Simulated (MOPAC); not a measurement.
# BN2H5S (SMILES NB(N)S) at PM6-D3

Aim: the adiabatic ionisation energy of BN2H5S at PM6-D3, from 2 runs. 

The results are computed with MOPAC 23.2.5.

5 further runs of the same task are left out: 5 set aside as unsound or not needed.

## (1) The molecule

BN2H5S: 9 atoms, total charge 0, spin state singlet. As SMILES, `NB(N)S`. All atoms were displaced at random from a relaxed shape. The run starts from this shape.

Bond lengths: N1–B2 1.402 Å, B2–N3 1.421 Å, B2–S4 1.837 Å, N1–H5 0.993 Å, N1–H6 1.012 Å, N3–H7 1.001 Å, N3–H8 1.021 Å, S4–H9 1.342 Å. Angles: N1–B2–N3 121.6°, N1–B2–S4 122.6°, N3–B2–S4 115.7°, B2–N1–H5 124.7°, B2–N1–H6 121.5°, B2–N3–H7 123.1°, B2–N3–H8 122.5°, B2–S4–H9 96.8°, H5–N1–H6 113.7°, H7–N3–H8 114.3°.

## (2) A geometry optimisation at PM6-D3

Contents of mol.mop:

```
PM6-D3 GRADIENTS MULLIK CYCLES=300 GNORM=0.05 DISP AUX(PRECISION=9) THREADS=1

NB(N)S
N      0.055984     1.052253    -0.636299
B     -0.023955    -0.102118     0.154961
N      0.786269    -1.239978    -0.103816
S     -1.207234    -0.266932     1.550863
H      0.640147     1.151836    -1.433154
H     -0.449662     1.894851    -0.395500
H      0.692906    -2.102540     0.394826
H      1.545818    -1.229016    -0.786731
H     -1.953624     0.808689     1.254873
```

Command:

```
$ mopac mol.mop
```

mol.out, shortened:

```text
MOPAC v23.2.5
PM6-D3 CALCULATION RESULTS
[...]
 *  GNORM      - EXIT WHEN GRADIENT NORM DROPS BELOW 0.050
[...]
           Empirical Formula: H5 N2 B S  =     9 atoms
      MOLECULAR POINT GROUP   :   C1
[...]
 CYCLE:     1 TIME:   0.008 TIME LEFT:  2.00D  GRAD.:    53.248 HEAT: -57.72277
[...]
 CYCLE:    49 TIME:   0.008 TIME LEFT:  2.00D  GRAD.:     0.027 HEAT: -59.09344
[...]
     SCF FIELD WAS ACHIEVED
[...]
                              SUM =        -59.09344 KCAL/MOL = FINAL HEAT OF FORMATION
          TOTAL ENERGY            =       -659.77725 EV
          ELECTRONIC ENERGY       =      -2030.06975 EV
          CORE-CORE REPULSION     =       1370.29249 EV
          COSMO AREA              =        109.98 SQUARE ANGSTROMS
          COSMO VOLUME            =         95.30 CUBIC ANGSTROMS
          GRADIENT NORM           =          0.02732          =       0.00911 PER ATOM
          IONIZATION POTENTIAL    =          8.846795 EV
          HOMO LUMO ENERGIES (EV) =         -8.847  0.492
          NO. OF FILLED LEVELS    =         12
          MOLECULAR WEIGHT        =         75.9229         POINT GROUP:  C1
[...]
                             CARTESIAN COORDINATES
   1    N       -0.001971108     1.064571575    -0.666661761
   2    B       -0.013924364    -0.119462617     0.138921366
   3    N        0.831411096    -1.245645572    -0.064276135
   4    S       -1.187822477    -0.251515991     1.537808981
   5    H        0.721693982     1.210116714    -1.338858168
   6    H       -0.412627793     1.908041664    -0.329263518
   7    H        0.656412608    -2.110120526     0.401835126
   8    H        1.434180232    -1.310821812    -0.854381976
   9    H       -2.018638211     0.771667578     1.246924183
           Empirical Formula: H5 N2 B S  =     9 atoms
      MOLECULAR POINT GROUP   :   C1
[...]
              NET ATOMIC CHARGES AND DIPOLE CONTRIBUTIONS
  ATOM NO.   TYPE          CHARGE      No. of ELECS.   s-Pop       p-Pop       d-Pop
    1          N          -0.538939        5.5389     1.47153     4.06740
    2          B           0.279009        2.7210     0.92125     1.79974
    3          N          -0.521736        5.5217     1.45427     4.06747
    4          S          -0.384223        6.3842     1.91722     4.35649     0.11052
    5          H           0.235564        0.7644     0.76444
    6          H           0.244952        0.7550     0.75505
    7          H           0.254847        0.7452     0.74515
    8          H           0.237389        0.7626     0.76261
    9          H           0.193138        0.8069     0.80686
 DIPOLE           X         Y         Z       TOTAL
 POINT-CHG.     0.992     0.922    -1.993     2.410
 HYBRID         0.463    -0.050    -0.195     0.505
 SUM            1.455     0.872    -2.188     2.769
[...]
 * JOB ENDED NORMALLY *
[...]
```

It took 0.2 s on 1 thread of Arm Neoverse N1, shared host.

The path in brief:

| step | energy from the first frame kept (eV) | largest force (eV/Å) |
| --- | --- | --- |
| 0 | 0.0000 | 1.5998 |
| 2 | -0.0395 | 0.3127 |
| 4 | -0.0450 | 0.3012 |
| 6 | -0.0485 | 0.0898 |
| 8 | -0.0506 | 0.0463 |
| 10 | -0.0517 | 0.0869 |
| 12 | -0.0527 | 0.0475 |
| 14 | -0.0544 | 0.0821 |
| 16 | -0.0555 | 0.0653 |
| 18 | -0.0572 | 0.0958 |
| 20 | -0.0586 | 0.0451 |
| 22 | -0.0590 | 0.0158 |
| 24 | -0.0591 | 0.0154 |
| 26 | -0.0592 | 0.0133 |
| 28 | -0.0593 | 0.0071 |
| 30 | -0.0593 | 0.0070 |
| 32 | -0.0593 | 0.0109 |
| 34 | -0.0593 | 0.0051 |
| 36 | -0.0593 | 0.0055 |
| 38 | -0.0594 | 0.0148 |
| 40 | -0.0594 | 0.0044 |
| 42 | -0.0594 | 0.0039 |
| 44 | -0.0594 | 0.0040 |
| 46 | -0.0594 | 0.0031 |
| 48 | -0.0594 | 0.0007 |

After the run. Bond lengths: N1–B2 1.432 Å, B2–N3 1.423 Å, B2–S4 1.831 Å, N1–H5 0.998 Å, N1–H6 0.997 Å, N3–H7 0.998 Å, N3–H8 0.996 Å, S4–H9 1.350 Å. Angles: N1–B2–N3 124.7°, N1–B2–S4 119.7°, N3–B2–S4 115.7°, B2–N1–H5 120.4°, B2–N1–H6 120.4°, B2–N3–H7 121.0°, B2–N3–H8 121.6°, B2–S4–H9 100.1°, H5–N1–H6 113.8°, H7–N3–H8 114.8°.

## (3) The doublet cation: a geometry optimisation at PM6-D3

Contents of bh5n2s.mop:

```
DOUBLET UHF CYCLES=300 CHARGE=1 GNORM=0.05 DISP PM6-D3 AUX(PRECISION=6) THREADS=1
BH5N2S optimise

N     -0.001971 1     1.064572 1    -0.666662 1
B     -0.013924 1    -0.119463 1     0.138921 1
N      0.831411 1    -1.245646 1    -0.064276 1
S     -1.187822 1    -0.251516 1     1.537809 1
H      0.721694 1     1.210117 1    -1.338858 1
H     -0.412628 1     1.908042 1    -0.329264 1
H      0.656413 1    -2.110121 1     0.401835 1
H      1.434180 1    -1.310822 1    -0.854382 1
H     -2.018638 1     0.771668 1     1.246924 1
```

Command:

```
$ mopac bh5n2s.mop
```

bh5n2s.out:

```text
MOPAC v23.2.5
PM6-D3 CALCULATION RESULTS

 *  PM6-D3     - CORRECT DISPERSION USING D3 METHOD
 *  DOUBLET    - SPIN STATE DEFINED AS A DOUBLET
 *  UHF        - UNRESTRICTED HARTREE-FOCK CALCULATION
 *
 *
 *
 *                 CHARGE ON SYSTEM = +1
 *
 *
 *
 *  THREADS=1  - MULTI-THREADING NOT USED
 *  CYCLES=    - DO A MAXIMUM OF 300 STEPS
 *  GNORM      - EXIT WHEN GRADIENT NORM DROPS BELOW 0.050
 *  AUX        - OUTPUT AUXILIARY INFORMATION
 *  DISP       - PRINT DISPERSION AND HYDROGEN BOND ENERGIES
DOUBLET UHF CYCLES=300 CHARGE=1 GNORM=0.05 DISP PM6-D3 AUX(PRECISION=6) THREADS=1
 BH5N2S optimise

   ATOM   CHEMICAL          X               Y               Z
  NUMBER   SYMBOL      (ANGSTROMS)     (ANGSTROMS)     (ANGSTROMS)

     1       N         -0.00197100  *   1.06457200  *  -0.66666200  *
     2       B         -0.01392400  *  -0.11946300  *   0.13892100  *
     3       N          0.83141100  *  -1.24564600  *  -0.06427600  *
     4       S         -1.18782200  *  -0.25151600  *   1.53780900  *
     5       H          0.72169400  *   1.21011700  *  -1.33885800  *
     6       H         -0.41262800  *   1.90804200  *  -0.32926400  *
     7       H          0.65641300  *  -2.11012100  *   0.40183500  *
     8       H          1.43418000  *  -1.31082200  *  -0.85438200  *
     9       H         -2.01863800  *   0.77166800  *   1.24692400  *

          CARTESIAN COORDINATES

    NO.       ATOM           X           Y           Z

     1         N         -0.0020      1.0646     -0.6667
     2         B         -0.0139     -0.1195      0.1389
     3         N          0.8314     -1.2456     -0.0643
     4         S         -1.1878     -0.2515      1.5378
     5         H          0.7217      1.2101     -1.3389
     6         H         -0.4126      1.9080     -0.3293
     7         H          0.6564     -2.1101      0.4018
     8         H          1.4342     -1.3108     -0.8544
     9         H         -2.0186      0.7717      1.2469

           Empirical Formula: H5 N2 B S  =     9 atoms

      MOLECULAR POINT GROUP   :   C1

 DOUBLET STATE CALCULATION

          UHF CALCULATION, NO. OF ALPHA ELECTRONS =   12
                           NO. OF BETA  ELECTRONS =   11

          Geometry optimization using EF

          DIAGONAL MATRIX USED AS START HESSIAN

 CYCLE:     1 TIME:   0.016 TIME LEFT:  2.00D  GRAD.:    50.217 HEAT:  139.0044
 CYCLE:     2 TIME:   0.008 TIME LEFT:  2.00D  GRAD.:    29.931 HEAT:  138.3591
 CYCLE:     3 TIME:   0.008 TIME LEFT:  2.00D  GRAD.:    28.742 HEAT:  138.1326
 CYCLE:     4 TIME:   0.000 TIME LEFT:  2.00D  GRAD.:    33.922 HEAT:  138.0560
 CYCLE:     5 TIME:   0.000 TIME LEFT:  2.00D  GRAD.:    16.268 HEAT:  137.8136
 CYCLE:     6 TIME:   0.008 TIME LEFT:  2.00D  GRAD.:    14.958 HEAT:  137.6849
 CYCLE:     7 TIME:   0.000 TIME LEFT:  2.00D  GRAD.:     9.169 HEAT:  137.6042
 CYCLE:     8 TIME:   0.008 TIME LEFT:  2.00D  GRAD.:    11.425 HEAT:  137.5241
 CYCLE:     9 TIME:   0.000 TIME LEFT:  2.00D  GRAD.:    10.995 HEAT:  137.4711
 CYCLE:    10 TIME:   0.008 TIME LEFT:  2.00D  GRAD.:     7.448 HEAT:  137.4127
 CYCLE:    11 TIME:   0.000 TIME LEFT:  2.00D  GRAD.:     2.588 HEAT:  137.3864
 CYCLE:    12 TIME:   0.000 TIME LEFT:  2.00D  GRAD.:     1.152 HEAT:  137.3798
 CYCLE:    13 TIME:   0.008 TIME LEFT:  2.00D  GRAD.:     0.927 HEAT:  137.3776
 CYCLE:    14 TIME:   0.000 TIME LEFT:  2.00D  GRAD.:     0.776 HEAT:  137.3761
 CYCLE:    15 TIME:   0.008 TIME LEFT:  2.00D  GRAD.:     0.775 HEAT:  137.3746
 CYCLE:    16 TIME:   0.000 TIME LEFT:  2.00D  GRAD.:     0.766 HEAT:  137.3724
 CYCLE:    17 TIME:   0.008 TIME LEFT:  2.00D  GRAD.:     0.682 HEAT:  137.3713
 CYCLE:    18 TIME:   0.000 TIME LEFT:  2.00D  GRAD.:     0.729 HEAT:  137.3693
 CYCLE:    19 TIME:   0.008 TIME LEFT:  2.00D  GRAD.:     0.619 HEAT:  137.3682
 CYCLE:    20 TIME:   0.000 TIME LEFT:  2.00D  GRAD.:     0.899 HEAT:  137.3668
 CYCLE:    21 TIME:   0.008 TIME LEFT:  2.00D  GRAD.:     0.608 HEAT:  137.3658
 CYCLE:    22 TIME:   0.000 TIME LEFT:  2.00D  GRAD.:     0.471 HEAT:  137.3645
 CYCLE:    23 TIME:   0.008 TIME LEFT:  2.00D  GRAD.:     0.499 HEAT:  137.3631
 CYCLE:    24 TIME:   0.000 TIME LEFT:  2.00D  GRAD.:     0.696 HEAT:  137.3609
 CYCLE:    25 TIME:   0.008 TIME LEFT:  2.00D  GRAD.:     0.975 HEAT:  137.3587
 CYCLE:    26 TIME:   0.008 TIME LEFT:  2.00D  GRAD.:     0.855 HEAT:  137.3564
 CYCLE:    27 TIME:   0.000 TIME LEFT:  2.00D  GRAD.:     2.345 HEAT:  137.3524
 CYCLE:    28 TIME:   0.008 TIME LEFT:  2.00D  GRAD.:     1.435 HEAT:  137.3490
 CYCLE:    29 TIME:   0.000 TIME LEFT:  2.00D  GRAD.:     0.636 HEAT:  137.3473
 CYCLE:    30 TIME:   0.008 TIME LEFT:  2.00D  GRAD.:     0.619 HEAT:  137.3466
 CYCLE:    31 TIME:   0.000 TIME LEFT:  2.00D  GRAD.:     0.990 HEAT:  137.3453
 CYCLE:    32 TIME:   0.008 TIME LEFT:  2.00D  GRAD.:     0.784 HEAT:  137.3443
 CYCLE:    33 TIME:   0.000 TIME LEFT:  2.00D  GRAD.:     1.035 HEAT:  137.3408
 CYCLE:    34 TIME:   0.008 TIME LEFT:  2.00D  GRAD.:     0.824 HEAT:  137.3389
 CYCLE:    35 TIME:   0.008 TIME LEFT:  2.00D  GRAD.:     0.705 HEAT:  137.3362
 CYCLE:    36 TIME:   0.000 TIME LEFT:  2.00D  GRAD.:     0.795 HEAT:  137.3349
 CYCLE:    37 TIME:   0.008 TIME LEFT:  2.00D  GRAD.:     0.594 HEAT:  137.3326
 CYCLE:    38 TIME:   0.000 TIME LEFT:  2.00D  GRAD.:     0.799 HEAT:  137.3312
 CYCLE:    39 TIME:   0.008 TIME LEFT:  2.00D  GRAD.:     0.557 HEAT:  137.3304
 CYCLE:    40 TIME:   0.000 TIME LEFT:  2.00D  GRAD.:     0.651 HEAT:  137.3301
 CYCLE:    41 TIME:   0.008 TIME LEFT:  2.00D  GRAD.:     0.340 HEAT:  137.3298
 CYCLE:    42 TIME:   0.000 TIME LEFT:  2.00D  GRAD.:     0.194 HEAT:  137.3296
 CYCLE:    43 TIME:   0.008 TIME LEFT:  2.00D  GRAD.:     0.182 HEAT:  137.3295
 CYCLE:    44 TIME:   0.000 TIME LEFT:  2.00D  GRAD.:     0.135 HEAT:  137.3294
 CYCLE:    45 TIME:   0.008 TIME LEFT:  2.00D  GRAD.:     0.161 HEAT:  137.3294
 CYCLE:    46 TIME:   0.000 TIME LEFT:  2.00D  GRAD.:     0.155 HEAT:  137.3294
 CYCLE:    47 TIME:   0.008 TIME LEFT:  2.00D  GRAD.:     0.279 HEAT:  137.3292
 CYCLE:    48 TIME:   0.000 TIME LEFT:  2.00D  GRAD.:     0.235 HEAT:  137.3291
 CYCLE:    49 TIME:   0.008 TIME LEFT:  2.00D  GRAD.:     0.304 HEAT:  137.3289
 CYCLE:    50 TIME:   0.000 TIME LEFT:  2.00D  GRAD.:     0.202 HEAT:  137.3288
 CYCLE:    51 TIME:   0.000 TIME LEFT:  2.00D  GRAD.:     0.118 HEAT:  137.3287
 CYCLE:    52 TIME:   0.008 TIME LEFT:  2.00D  GRAD.:     0.156 HEAT:  137.3285
 CYCLE:    53 TIME:   0.000 TIME LEFT:  2.00D  GRAD.:     0.258 HEAT:  137.3282
 CYCLE:    54 TIME:   0.008 TIME LEFT:  2.00D  GRAD.:     0.252 HEAT:  137.3279
 CYCLE:    55 TIME:   0.000 TIME LEFT:  2.00D  GRAD.:     0.233 HEAT:  137.3272
 CYCLE:    56 TIME:   0.008 TIME LEFT:  2.00D  GRAD.:     0.181 HEAT:  137.3270
 CYCLE:    57 TIME:   0.000 TIME LEFT:  2.00D  GRAD.:     0.248 HEAT:  137.3266
 CYCLE:    58 TIME:   0.008 TIME LEFT:  2.00D  GRAD.:     0.057 HEAT:  137.3266
 CYCLE:    59 TIME:   0.000 TIME LEFT:  2.00D  GRAD.:     0.202 HEAT:  137.3265
 CYCLE:    60 TIME:   0.008 TIME LEFT:  2.00D  GRAD.:     0.064 HEAT:  137.3265
 CYCLE:    61 TIME:   0.000 TIME LEFT:  2.00D  GRAD.:     0.036 HEAT:  137.3265

     GRADIENT =  0.03595 IS LESS THAN CUTOFF =  0.05000

 -------------------------------------------------------------------------------
 DOUBLET UHF CYCLES=300 CHARGE=1 GNORM=0.05 DISP PM6-D3 AUX(PRECISION=6) THREADS=1
 BH5N2S optimise

     GEOMETRY OPTIMISED USING EIGENVECTOR FOLLOWING (EF).
     SCF FIELD WAS ACHIEVED

                              PM6-D3 CALCULATION

          FINAL HEAT OF FORMATION =        137.32645 KCAL/MOL =     574.57388 KJ/MOL

          TOTAL ENERGY            =     -15018.43718 KCAL/MOL = ELECTRONIC ENERGY + CORE-CORE REPULSION
          ENERGY OF ATOMS         =      15157.19856 KCAL/MOL
                              SUM =        138.76138 KCAL/MOL
          DISPERSION ENERGY       =         -1.39179 KCAL/MOL
          H-BOND ENERGY           =         -0.04313 KCAL/MOL
                              SUM =        137.32645 KCAL/MOL = FINAL HEAT OF FORMATION

          TOTAL ENERGY            =       -651.26108 EV
          ELECTRONIC ENERGY       =      -2020.22715 EV
          CORE-CORE REPULSION     =       1368.96608 EV
          COSMO AREA              =        109.64 SQUARE ANGSTROMS
          COSMO VOLUME            =         94.87 CUBIC ANGSTROMS

          GRADIENT NORM           =          0.03595          =       0.01198 PER ATOM
          IONIZATION POTENTIAL    =         14.088336 EV
          ALPHA SOMO LUMO (EV)    =        -14.411 -5.865
          BETA  SOMO LUMO (EV)    =        -14.088 -8.165
          NO. OF ALPHA ELECTRONS  =         12
          NO. OF BETA  ELECTRONS  =         11
          MOLECULAR WEIGHT        =         75.9229         POINT GROUP:  Cs

          MOLECULAR DIMENSIONS (Angstroms)

            Atom       Atom       Distance
            H     9    H     8     4.62648
            H     7    H     5     3.74258
            H     9    S     4     0.04381

          SCF CALCULATIONS        =         64

          WALL-CLOCK TIME         =      0.266 SECONDS
          COMPUTATION TIME        =      0.264 SECONDS

   ATOM   CHEMICAL          X               Y               Z
  NUMBER   SYMBOL      (ANGSTROMS)     (ANGSTROMS)     (ANGSTROMS)

     1       N          0.03508233  *   1.08939948  *  -0.62397369  *
     2       B          0.00433763  *  -0.11294717  *   0.10500839  *
     3       N          0.79319148  *  -1.26544483  *  -0.06787763  *
     4       S         -1.21325829  *  -0.27644873  *   1.49813913  *
     5       H          0.68621786  *   1.21392577  *  -1.38453014  *
     6       H         -0.54567898  *   1.88672461  *  -0.46143414  *
     7       H          0.73250051  *  -2.10275827  *   0.47932463  *
     8       H          1.49222915  *  -1.30629984  *  -0.79392620  *
     9       H         -1.89624738  *   0.87782529  *   1.47590822  *

                             CARTESIAN COORDINATES

   1    N        0.035082333     1.089399477    -0.623973694
   2    B        0.004337628    -0.112947172     0.105008389
   3    N        0.793191483    -1.265444830    -0.067877633
   4    S       -1.213258285    -0.276448725     1.498139135
   5    H        0.686217863     1.213925770    -1.384530138
   6    H       -0.545678976     1.886724608    -0.461434138
   7    H        0.732500509    -2.102758273     0.479324627
   8    H        1.492229150    -1.306299844    -0.793926199
   9    H       -1.896247375     0.877825285     1.475908219

           Empirical Formula: H5 N2 B S  =     9 atoms

      MOLECULAR POINT GROUP   :   Cs

          ALPHA EIGENVALUES
 -36.23035 -35.37876 -34.88577 -23.65752 -22.75350 -21.80206 -20.27866 -19.12126
 -17.48518 -16.36278 -15.83183 -14.41146  -5.86494  -5.74473  -4.66840  -4.53501
  -4.51684  -4.29874  -3.05266  -2.72299  -2.39685  -1.46611   0.94286   1.42000
   2.31790   2.43396

           BETA EIGENVALUES
 -35.77263 -35.27777 -31.27604 -23.62845 -22.67168 -21.72343 -20.24418 -18.67635
 -16.88255 -15.69272 -14.08834  -8.16534  -6.05051  -5.57697  -4.59633  -4.51257
  -4.44325  -4.28968  -2.97738  -2.58701  -2.35049  -1.44905   0.95918   1.43240
   2.32984   2.45284

              NET ATOMIC CHARGES AND DIPOLE CONTRIBUTIONS

  ATOM NO.   TYPE          CHARGE      No. of ELECS.   s-Pop       p-Pop       d-Pop
    1          N          -0.507282        5.5073     1.44719     4.06009
    2          B           0.280007        2.7200     0.89415     1.82584
    3          N          -0.489566        5.4896     1.44615     4.04342
    4          S           0.427220        5.5728     1.88753     3.52021     0.16504
    5          H           0.279915        0.7201     0.72009
    6          H           0.270111        0.7299     0.72989
    7          H           0.275815        0.7242     0.72419
    8          H           0.279171        0.7208     0.72083
    9          H           0.184608        0.8154     0.81539
 DIPOLE           X         Y         Z       TOTAL
 POINT-CHG.    -1.236     0.681     0.861     1.653
 HYBRID         0.201    -0.056    -0.168     0.268
 SUM           -1.034     0.625     0.693     1.393

          ATOMIC ORBITAL ELECTRON POPULATIONS

     Atom    s        px        py        pz      x^2-y^2     xz        z^2       yz        xy
    1  N   1.44719   1.43726   1.22357   1.39926
    2  B   0.89415   0.58318   0.66495   0.57771
    3  N   1.44615   1.41414   1.22749   1.40179
    4  S   1.88753   1.09109   1.18173   1.24740   0.02334   0.03726   0.03319   0.00493   0.06631
    5  H   0.72009
    6  H   0.72989
    7  H   0.72419
    8  H   0.72083
    9  H   0.81539

                    (SZ)    =    0.500000
                    (S**2)  =    0.761121

          ATOMIC ORBITAL SPIN POPULATIONS

    Atom   Total    s     px     py     pz   x^2-y^2  xz     z^2    yz     xy
         Atomic
    1  N  0.0305  0.002  0.012  0.005  0.012
    2  B -0.0727 -0.011 -0.027 -0.008 -0.027
    3  N  0.0664  0.003  0.028  0.011  0.024
    4  S  1.0131  0.028  0.445  0.177  0.393 -0.004 -0.007 -0.006 -0.000 -0.013
    5  H -0.0032 -0.003
    6  H -0.0015 -0.002
    7  H -0.0031 -0.003
    8  H -0.0054 -0.005
    9  H -0.0241 -0.024

 *                    *
 * JOB ENDED NORMALLY *
 *                    *

 TOTAL JOB TIME:             0.27 SECONDS

 == MOPAC DONE ==
```

Run time: 0.3 s. Hardware: 1 thread of Arm Neoverse N1, shared host.

Step by step:

```
step  energy from the first frame kept (eV)  largest force (eV/Å)
   0                                 0.0000                1.3339
   3                                -0.0411                1.1505
   6                                -0.0607                0.2078
   9                                -0.0690                0.1759
  12                                -0.0705                0.0193
  15                                -0.0708                0.0163
  18                                -0.0710                0.0158
  21                                -0.0711                0.0117
  24                                -0.0714                0.0211
  27                                -0.0718                0.0352
  30                                -0.0719                0.0250
  33                                -0.0722                0.0159
  36                                -0.0725                0.0119
  39                                -0.0726                0.0173
  42                                -0.0726                0.0035
  45                                -0.0726                0.0034
  48                                -0.0727                0.0073
  51                                -0.0727                0.0034
  54                                -0.0727                0.0055
  57                                -0.0728                0.0013
  60                                -0.0728                0.0010
```

After the run. Bond lengths: N1–B2 1.406 Å, B2–N3 1.407 Å, B2–S4 1.857 Å, N1–H5 1.009 Å, N1–H6 1.000 Å, N3–H7 1.002 Å, N3–H8 1.009 Å, S4–H9 1.341 Å. Angles: N1–B2–N3 128.6°, N1–B2–S4 118.6°, N3–B2–S4 112.8°, B2–N1–H5 120.7°, B2–N1–H6 125.8°, B2–N3–H7 125.7°, B2–N3–H8 120.7°, B2–S4–H9 104.2°, H5–N1–H6 113.5°, H7–N3–H8 113.7°.

## (4) Outcome

Level: PM6-D3.

| quantity | value |
| --- | --- |
| run 1, PM6-D3: total energy at the end | -24.24637 Eh |
| run 1, PM6-D3: dipole moment | 2.77 D |
| run 1, PM6-D3: HOMO energy | -8.85 eV |
| run 1, PM6-D3: LUMO energy | 0.49 eV |
| run 1, PM6-D3: HOMO–LUMO gap | 9.34 eV |
| run 1, PM6-D3: dispersion energy | -5.91 kJ/mol |
| run 1, PM6-D3: heat of formation | -59.1 kcal/mol |
| doublet cation: total energy at the end | -23.93340 Eh |
| doublet cation: HOMO energy (over α and β) | -14.09 eV |
| doublet cation: LUMO energy (over α and β) | -8.16 eV |
| doublet cation: dispersion energy | -5.82 kJ/mol |
| doublet cation: heat of formation | 137.3 kcal/mol |
| doublet cation: ⟨S²⟩ | 0.761 |
| adiabatic ionisation energy (to the doublet cation, no zero-point term) | 8.518 eV |

What this shows: The adiabatic ionisation energy (to the doublet cation, no zero-point term) is 8.52 eV (822 kJ/mol). The optimisation (run 1, PM6-D3) took 48 steps and changed the energy by -0.059 eV. The optimisation (doublet cation) took 60 steps and changed the energy by -0.073 eV.
